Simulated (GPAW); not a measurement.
Wanted: an ASE script for a GPAW 26.7.0 run.

* Task: relaxation of cell and atoms
* Functional: PBEsol
* Dispersion: D3
* Potentials or basis: PAW data sets generated in the run's folder for this functional
* Cutoff: 600 eV
* Basis: pw
* k mesh: 7 × 7 × 7
* Occupations: fermi-dirac, width 0.05 eV
* Spin: no spin polarisation
* Maxiter: 150
* Optimizer: BFGS
* Fmax: 0.02 eV/Å
* Max steps: 60
* Convergence: density=1e-05 forces=0.0001

SnSe:

```
Sn Se
1.0
     0.00000    3.39084    3.39084
     3.39084    0.00000    3.39084
     3.39084    3.39084    0.00000
Sn Se
1 1
Direct
  0.00000 0.00000 0.00000
  0.75000 0.75000 0.75000
```

The cell was built by a generator and needn't be a form met in nature.

One way to write it, as run:

run.py

```python
from ase import Atoms
from ase.calculators.mixing import SumCalculator
from ase.filters import FrechetCellFilter
from ase.io import write
from ase.optimize import BFGS
from dftd3.ase import DFTD3
from gpaw import GPAW, PW, setup_paths

setup_paths.insert(0, '.')

atoms = Atoms(['Sn', 'Se'],
              cell=[[0.0, 3.39084, 3.39084],
                    [3.39084, 0.0, 3.39084],
                    [3.39084, 3.39084, 0.0]],
              scaled_positions=[[0.0, 0.0, 0.0],
                                [0.75, 0.75, 0.75]],
              pbc=True)

calc = GPAW(mode=PW(600),
            xc='PBEsol',
            kpts={'size': (7, 7, 7), 'gamma': True},
            occupations={'name': 'fermi-dirac', 'width': 0.05},
            nbands=19,
            convergence={'density': 1e-05, 'forces': 0.0001},
            maxiter=150,
            txt='gpaw.txt')
atoms.calc = SumCalculator([calc, DFTD3(method='pbesol', damping='d3zero')])
opt = BFGS(FrechetCellFilter(atoms), trajectory='relax.traj', logfile='-')
done = opt.run(fmax=0.02, steps=60)
calc.write('gs.gpw')
write('result.traj', atoms)
print('Converged:', done)
print('Cell:', atoms.cell.cellpar().round(4))
print('Volume:', round(atoms.get_volume(), 4))
print(atoms.get_scaled_positions().round(5))
```

Potentials or basis: PAW data sets generated in the run's folder for this functional, pw.

The run is started by

```console
$ gpaw-setup -f PBEsol Se Sn
$ OMP_NUM_THREADS=1 python run.py
```

It gave:

The relaxed volume is 36.64 Å³/atom. The relaxed cell is a = 4.697 Å, b = 4.697 Å, c = 4.697 Å, α = 60.00°, β = 60.00°, γ = 60.00°. The space group after relaxing (to 0.05 Å) is F-43m (No. 216). The energy gained by relaxing is 15.2 meV/atom. The ionic steps are 3, the pressure after relaxing is 0.0 GPa and the band gap on the k mesh is none (metal or under the smearing width). The dispersion energy per atom is -0.137 eV.

Caveat: the real-space grid changes only in steps as the cell moves; pairwise dispersion overbinds metals, which lowers pressure and volume.

Wall time 61 s on 1 thread of Arm Neoverse V1, on a shared host, peak memory 0.21 GiB.
